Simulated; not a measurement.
# Si, Si65 defect cell: relaxing cell and atoms, single point and relaxing the atoms, part 2 of 2

Aim: for Si, Si65 defect cell, 5 runs in a chain (relaxing cell and atoms, single point and relaxing the atoms).

DFT PBE, scalar-relativistic, plane waves, PAW. The steps go on from the part before.

## 3. Single point

It takes the final geometry of step 2: a supercell is built.

input.yaml reads:

```yaml
crystal:
  lattice:
    - [10.9404338727, 0.0, 0.0]
    - [0.0, 10.9404338727, 0.0]
    - [0.0, 0.0, 10.9404338727]
  atoms:
    - { symbol: Si, position: [0.75, 0.0, 0.25] }
    - { symbol: Si, position: [0.0, 0.25, 0.25] }
    - { symbol: Si, position: [0.0, 0.0, 0.5] }
    - { symbol: Si, position: [0.25, 0.0, 0.25] }
    - { symbol: Si, position: [0.5, 0.25, 0.25] }
    - { symbol: Si, position: [0.75, 0.5, 0.25] }
    - { symbol: Si, position: [0.0, 0.75, 0.25] }
    - { symbol: Si, position: [0.5, 0.0, 0.5] }
    - { symbol: Si, position: [0.75, 0.25, 0.5] }
    - { symbol: Si, position: [0.0, 0.5, 0.5] }
    - { symbol: Si, position: [0.75, 0.0, 0.75] }
    - { symbol: Si, position: [0.0, 0.25, 0.75] }
    - { symbol: Si, position: [0.0, 0.0, 0.0] }
    - { symbol: Si, position: [0.25, 0.5, 0.25] }
    - { symbol: Si, position: [0.5, 0.75, 0.25] }
    - { symbol: Si, position: [0.25, 0.25, 0.5] }
    - { symbol: Si, position: [0.5, 0.5, 0.5] }
    - { symbol: Si, position: [0.75, 0.75, 0.5] }
    - { symbol: Si, position: [0.25, 0.0, 0.75] }
    - { symbol: Si, position: [0.5, 0.25, 0.75] }
    - { symbol: Si, position: [0.75, 0.5, 0.75] }
    - { symbol: Si, position: [0.0, 0.75, 0.75] }
    - { symbol: Si, position: [0.5, 0.0, 0.0] }
    - { symbol: Si, position: [0.75, 0.25, 0.0] }
    - { symbol: Si, position: [0.0, 0.5, 0.0] }
    - { symbol: Si, position: [0.25, 0.75, 0.5] }
    - { symbol: Si, position: [0.25, 0.5, 0.75] }
    - { symbol: Si, position: [0.5, 0.75, 0.75] }
    - { symbol: Si, position: [0.25, 0.25, 0.0] }
    - { symbol: Si, position: [0.5, 0.5, 0.0] }
    - { symbol: Si, position: [0.75, 0.75, 0.0] }
    - { symbol: Si, position: [0.25, 0.75, 0.0] }
    - { symbol: Si, position: [0.625, 0.125, 0.125] }
    - { symbol: Si, position: [0.875, 0.375, 0.125] }
    - { symbol: Si, position: [0.875, 0.125, 0.375] }
    - { symbol: Si, position: [0.125, 0.125, 0.125] }
    - { symbol: Si, position: [0.375, 0.375, 0.125] }
    - { symbol: Si, position: [0.625, 0.625, 0.125] }
    - { symbol: Si, position: [0.875, 0.875, 0.125] }
    - { symbol: Si, position: [0.375, 0.125, 0.375] }
    - { symbol: Si, position: [0.625, 0.375, 0.375] }
    - { symbol: Si, position: [0.875, 0.625, 0.375] }
    - { symbol: Si, position: [0.625, 0.125, 0.625] }
    - { symbol: Si, position: [0.875, 0.375, 0.625] }
    - { symbol: Si, position: [0.875, 0.125, 0.875] }
    - { symbol: Si, position: [0.125, 0.625, 0.125] }
    - { symbol: Si, position: [0.375, 0.875, 0.125] }
    - { symbol: Si, position: [0.125, 0.375, 0.375] }
    - { symbol: Si, position: [0.375, 0.625, 0.375] }
    - { symbol: Si, position: [0.625, 0.875, 0.375] }
    - { symbol: Si, position: [0.125, 0.125, 0.625] }
    - { symbol: Si, position: [0.375, 0.375, 0.625] }
    - { symbol: Si, position: [0.625, 0.625, 0.625] }
    - { symbol: Si, position: [0.875, 0.875, 0.625] }
    - { symbol: Si, position: [0.375, 0.125, 0.875] }
    - { symbol: Si, position: [0.625, 0.375, 0.875] }
    - { symbol: Si, position: [0.875, 0.625, 0.875] }
    - { symbol: Si, position: [0.125, 0.875, 0.375] }
    - { symbol: Si, position: [0.125, 0.625, 0.625] }
    - { symbol: Si, position: [0.375, 0.875, 0.625] }
    - { symbol: Si, position: [0.125, 0.375, 0.875] }
    - { symbol: Si, position: [0.375, 0.625, 0.875] }
    - { symbol: Si, position: [0.625, 0.875, 0.875] }
    - { symbol: Si, position: [0.125, 0.875, 0.875] }
scf:
  occupations: { method: gaussian, width: 0.01 }
output:
  forces: true
  stress: true
  eigenvalues: true
hamiltonian:
  xc: pbe
kpoints:
  mp_grid: { grid: [1, 1, 1] }
```

Launch:

```sh
> dft run input.yaml --threads 4 --pin off --max-ram 14336MiB --backend cpu --events-out ev --progress --plain --runs-dir out
```

What it wrote, shortened:

```text
[...]
SCF converged after 6 iterations
Free energy (F): -40685.161426 eV
[...]
E sigma→0 (E₀):  -40685.161426 eV
Fermi energy:    6.418826 eV
[...]
--- Forces (eV/Å), atoms counted from 1 ---
  atom   1  Si    -0.00000000    -0.00000000     0.00000000
  atom   2  Si     0.00000000    -0.00000000    -0.00000000
  atom   3  Si     0.00000000     0.00000000    -0.00000000
  atom   4  Si    -0.00000000     0.00000000    -0.00000000
  atom   5  Si    -0.00000000    -0.00000000    -0.00000000
  atom   6  Si    -0.00000000    -0.00000000     0.00000000
  atom   7  Si    -0.00000000     0.00000000     0.00000000
  atom   8  Si    -0.00000000    -0.00000000    -0.00000000
[...]
--- Stress (GPa, compression-positive) ---
        0.787060       0.000000       0.000000
        0.000000       0.787060       0.000000
       -0.000000      -0.000000       0.787060
  P = ⅓ Tr σ = 0.7871 GPa (7.871 kbar)
--- Band table (eV) ---
[...]
```

Run time: 2.1 s. Hardware: 4 threads of AMD EPYC 9R45 (Zen 5), shared host; peak memory 1.1 GiB.

## 4. Relaxing the atoms: Si65 defect cell

It takes the final geometry of step 3: 1 atom is set at new places; Si added.

Edit input.yaml of step 3 so:

```diff
@@ -6,3 +6,3 @@
   atoms:
-    - { symbol: Si, position: [0.75, 0.0, 0.25] }
+    - { symbol: Si, position: [-0.075, 0.075, 0.065] }
     - { symbol: Si, position: [0.0, 0.25, 0.25] }
@@ -70,2 +70,3 @@
     - { symbol: Si, position: [0.125, 0.875, 0.875] }
+    - { symbol: Si, position: [0.075, -0.075, 0.065] }
 scf:
@@ -74,3 +75,3 @@
   forces: true
-  stress: true
+  stress: false
   eigenvalues: true
@@ -80 +81,4 @@
   mp_grid: { grid: [1, 1, 1] }
+relax:
+  f_tol: 0.015
+  adjacent_minimum: "off"
```

Launch:

```sh
> dft run input.yaml --threads 4 --pin off --max-ram 14336MiB --backend cpu --events-out ev --progress --plain --runs-dir out
```

What it wrote, shortened:

```text
Warning: RAYON_NUM_THREADS=4 ignored (pool sized by the plan → 4); use --threads N
[...]
[... 3 set-up lines as earlier in the session ...]
[...]
Crystal: 65 atoms, lattice volume = 1309.494 Å³
Basis set: ecut = 420 eV, 25677 PW (Γ), exchange–correlation on 150×150×150 points (8 copies of the dense FFT grid, shifted against one another)
Bands: 195, of which v1, the nominal top of the filled ones, is band 130 counted from 1 (129 counted from 0)
Symmetry: 1 space group operations
Space group: P1 (ITA 1), of the structure as read, at distance tolerance 1.1e-4 Å
k-points: 1
[...]
SCF iter   1: F=—  HF=-41276.825894 eV  |F-HF|=—  |Δ(HF+E_count)|=         —  Δρ=7.66e-3  dr2=2.29e0  ethr=1.77e-3  ⟨swp⟩=7.0  Hψ=986  notcnv=0  defer=30
[...]
    - { symbol: Si, position: [0.8762544047850843, 0.8787707669429815, 0.6226560972302334] }
    - { symbol: Si, position: [0.38075161099353516, 0.12831782677269654, 0.8733454937759387] }
    - { symbol: Si, position: [0.6295246215644795, 0.3760839182702085, 0.872911547714855] }
    - { symbol: Si, position: [0.8796343030586262, 0.626294158881155, 0.8739320253080091] }
    - { symbol: Si, position: [0.13163215536773948, 0.878939447502254, 0.37379435124999366] }
    - { symbol: Si, position: [0.1282410547124908, 0.6258227010358894, 0.620961908720943] }
    - { symbol: Si, position: [0.37892686198790854, 0.875463400090125, 0.6229782757800651] }
    - { symbol: Si, position: [0.12933276315200035, 0.3767575784818631, 0.8727843102431091] }
    - { symbol: Si, position: [0.38086090577458487, 0.6264707499553178, 0.8738233942317302] }
    - { symbol: Si, position: [0.628407729073217, 0.8788268803224566, 0.8705826636931195] }
    - { symbol: Si, position: [0.13731692718330624, 0.8714460541571222, 0.8640447728255366] }
    - { symbol: Si, position: [0.08291658118400337, -0.072340986981356, 0.07738832678494716] }
```

Wall time 55 s (4 threads of AMD EPYC 9R45 (Zen 5), shared host); peak memory 1.1 GiB.

Step by step:

```csv
step,energy from step 1 (eV/cell),largest force component (eV/Å)
1,0.0000,69.9010
2,-23.9874,31.7141
3,-34.0009,11.2718
4,-37.1302,2.8939
5,-38.1997,1.4460
6,-38.7184,1.1219
7,-39.1304,1.0302
8,-39.4912,0.7732
9,-39.7985,0.5741
10,-40.0552,0.3505
11,-40.2249,0.3571
12,-40.4355,0.7262
13,-40.8090,1.1533
14,-41.3038,1.3067
15,-41.7359,0.8670
16,-41.9712,0.3293
17,-42.0893,0.1085
18,-42.0911,0.1095
19,-42.0961,0.0082
20,-42.0961,0.0082
```

Step 1 is the start.

## 5. Relaxing the atoms

It takes the final geometry of step 3: Si added.

Edit input.yaml of step 4 so:

```diff
@@ -6,3 +6,3 @@
   atoms:
-    - { symbol: Si, position: [-0.075, 0.075, 0.065] }
+    - { symbol: Si, position: [0.75, 0.0, 0.25] }
     - { symbol: Si, position: [0.0, 0.25, 0.25] }
@@ -70,3 +70,3 @@
     - { symbol: Si, position: [0.125, 0.875, 0.875] }
-    - { symbol: Si, position: [0.075, -0.075, 0.065] }
+    - { symbol: Si, position: [0.3125, 0.3125, 0.3125] }
 scf:
```

Launch:

```sh
> dft run input.yaml --threads 4 --pin off --max-ram 14336MiB --backend cpu --events-out ev --progress --plain --runs-dir out
```

What it wrote, shortened:

```text
Warning: RAYON_NUM_THREADS=4 ignored (pool sized by the plan → 4); use --threads N
[...]
[... 3 set-up lines as earlier in the session ...]
[...]
Crystal: 65 atoms, lattice volume = 1309.494 Å³
Basis set: ecut = 420 eV, 25677 PW (Γ), exchange–correlation on 150×150×150 points (8 copies of the dense FFT grid, shifted against one another)
Bands: 195, of which v1, the nominal top of the filled ones, is band 130 counted from 1 (129 counted from 0)
Symmetry: 12 space group operations
Space group: R-3m (ITA 166), of the structure as read, at distance tolerance 1.1e-4 Å
k-points: 1
[...]
SCF iter   1: F=—  HF=-41317.801231 eV  |F-HF|=—  |Δ(HF+E_count)|=         —  Δρ=2.63e-3  dr2=2.14e-1  ethr=1.77e-3  ⟨swp⟩=6.0  Hψ=871  notcnv=0  defer=32
[...]
    - { symbol: Si, position: [0.8735999304111267, 0.8735999304111267, 0.6251527783837345] }
    - { symbol: Si, position: [0.37429687354779834, 0.12414780677073133, 0.8729446459182262] }
    - { symbol: Si, position: [0.6267417344981514, 0.3755092028892596, 0.8745259838183839] }
    - { symbol: Si, position: [0.8735999304111267, 0.6251527783837345, 0.8735999304111267] }
    - { symbol: Si, position: [0.12414780677073133, 0.8729446459182262, 0.37429687354779834] }
    - { symbol: Si, position: [0.12716582847604455, 0.6280679291177313, 0.6280679291177313] }
    - { symbol: Si, position: [0.3755092028892596, 0.8745259838183839, 0.6267417344981514] }
    - { symbol: Si, position: [0.12414780677073133, 0.37429687354779834, 0.8729446459182262] }
    - { symbol: Si, position: [0.3755092028892596, 0.6267417344981514, 0.8745259838183839] }
    - { symbol: Si, position: [0.6251527783837345, 0.8735999304111267, 0.8735999304111267] }
    - { symbol: Si, position: [0.12428438155756392, 0.8761965384604896, 0.8761965384604896] }
    - { symbol: Si, position: [0.3125, 0.3125, 0.3125] }
```

Run time: 17 s. Hardware: 4 threads of AMD EPYC 9R45 (Zen 5), shared host; peak memory 1.1 GiB.

Step by step:

```csv
step,energy from step 1 (eV/cell),largest force component (eV/Å)
1,0.0000,1.7193
2,-0.6318,0.7086
3,-0.7384,0.0289
4,-0.7384,0.0289
5,-0.7392,0.0489
6,-0.7421,0.0028
7,-0.7421,0.0028
```

Step 1 is the start.

## 6. Relaxing the atoms

It takes the final geometry of step 3: Si added.

Edit input.yaml of step 5 so:

```diff
@@ -70,3 +70,3 @@
     - { symbol: Si, position: [0.125, 0.875, 0.875] }
-    - { symbol: Si, position: [0.3125, 0.3125, 0.3125] }
+    - { symbol: Si, position: [0.25, 0.25, 0.25] }
 scf:
```

Launch:

```sh
> dft run input.yaml --threads 4 --pin off --max-ram 14336MiB --backend cpu --events-out ev --progress --plain --runs-dir out
```

What it wrote, shortened:

```text
Warning: RAYON_NUM_THREADS=4 ignored (pool sized by the plan → 4); use --threads N
[...]
[... 3 set-up lines as earlier in the session ...]
[...]
Crystal: 65 atoms, lattice volume = 1309.494 Å³
Basis set: ecut = 420 eV, 25677 PW (Γ), exchange–correlation on 150×150×150 points (8 copies of the dense FFT grid, shifted against one another)
Bands: 195, of which v1, the nominal top of the filled ones, is band 130 counted from 1 (129 counted from 0)
Symmetry: 24 space group operations
Space group: P-43m (ITA 215), of the structure as read, at distance tolerance 1.1e-4 Å
k-points: 1
[...]
SCF iter   1: F=—  HF=-41317.735816 eV  |F-HF|=—  |Δ(HF+E_count)|=         —  Δρ=2.23e-3  dr2=2.78e-1  ethr=1.77e-3  ⟨swp⟩=6.0  Hψ=872  notcnv=0  defer=33
[...]
    - { symbol: Si, position: [0.8746698855718944, 0.8746698855718944, 0.6253301144281054] }
    - { symbol: Si, position: [0.376122955240972, 0.12387704475902797, 0.8744392508207797] }
    - { symbol: Si, position: [0.6265684736203304, 0.3746021608559138, 0.8734315263796696] }
    - { symbol: Si, position: [0.8746698855718944, 0.6253301144281054, 0.8746698855718944] }
    - { symbol: Si, position: [0.12387704475902797, 0.8744392508207797, 0.376122955240972] }
    - { symbol: Si, position: [0.12539783914408614, 0.6265684736203304, 0.6265684736203304] }
    - { symbol: Si, position: [0.3746021608559138, 0.8734315263796696, 0.6265684736203304] }
    - { symbol: Si, position: [0.12387704475902797, 0.376122955240972, 0.8744392508207797] }
    - { symbol: Si, position: [0.3746021608559138, 0.6265684736203304, 0.8734315263796696] }
    - { symbol: Si, position: [0.6253301144281054, 0.8746698855718944, 0.8746698855718944] }
    - { symbol: Si, position: [0.12539783914408614, 0.8734315263796696, 0.8734315263796696] }
    - { symbol: Si, position: [0.25, 0.25, 0.25] }
```

Run time: 11 s. Hardware: 4 threads of AMD EPYC 9R45 (Zen 5), shared host; peak memory 1.1 GiB.

The steps of the relaxation:

```
step  energy from step 1 (eV/cell)  largest force component (eV/Å)
   1                        0.0000                          0.4233
   2                       -0.2687                          0.1789
   3                       -0.2937                          0.0355
   4                       -0.2948                          0.0056
```

Step 1 is the start.

## 7. Results

The summary covers parts 1 to 2.

```
step            system  set    k mesh  energy above the lowest (eV)  gap on the mesh (eV)   time
   2                Si    A  10×10×10                           n/a                  0.62  1.2 s
   3                Si    B     1×1×1                           n/a                  0.73  2.1 s
   4  Si65 defect cell    C     1×1×1                         0.028                  0.31   55 s
   5  Si65 defect cell    C     1×1×1                         0.000                  0.68   17 s
   6  Si65 defect cell    C     1×1×1                         0.511                  0.00   11 s
```

Energies compare only among runs of one formula, size, charge, level and basis; each such set counts from its lowest member. The letters name the sets, whose settings differ as the inputs show.

| quantity | value |
| --- | --- |
| relaxed cell, step 2 (conventional) | a = 5.470 Å, b = 5.470 Å, c = 5.470 Å, α = 90.00°, β = 90.00°, γ = 90.00° |

The values hold for the settings typed; their convergence was not tested in this session.

These are semilocal Kohn-Sham gaps, which aren't the measured quantity. Such gaps usually fall short of the measured ones.
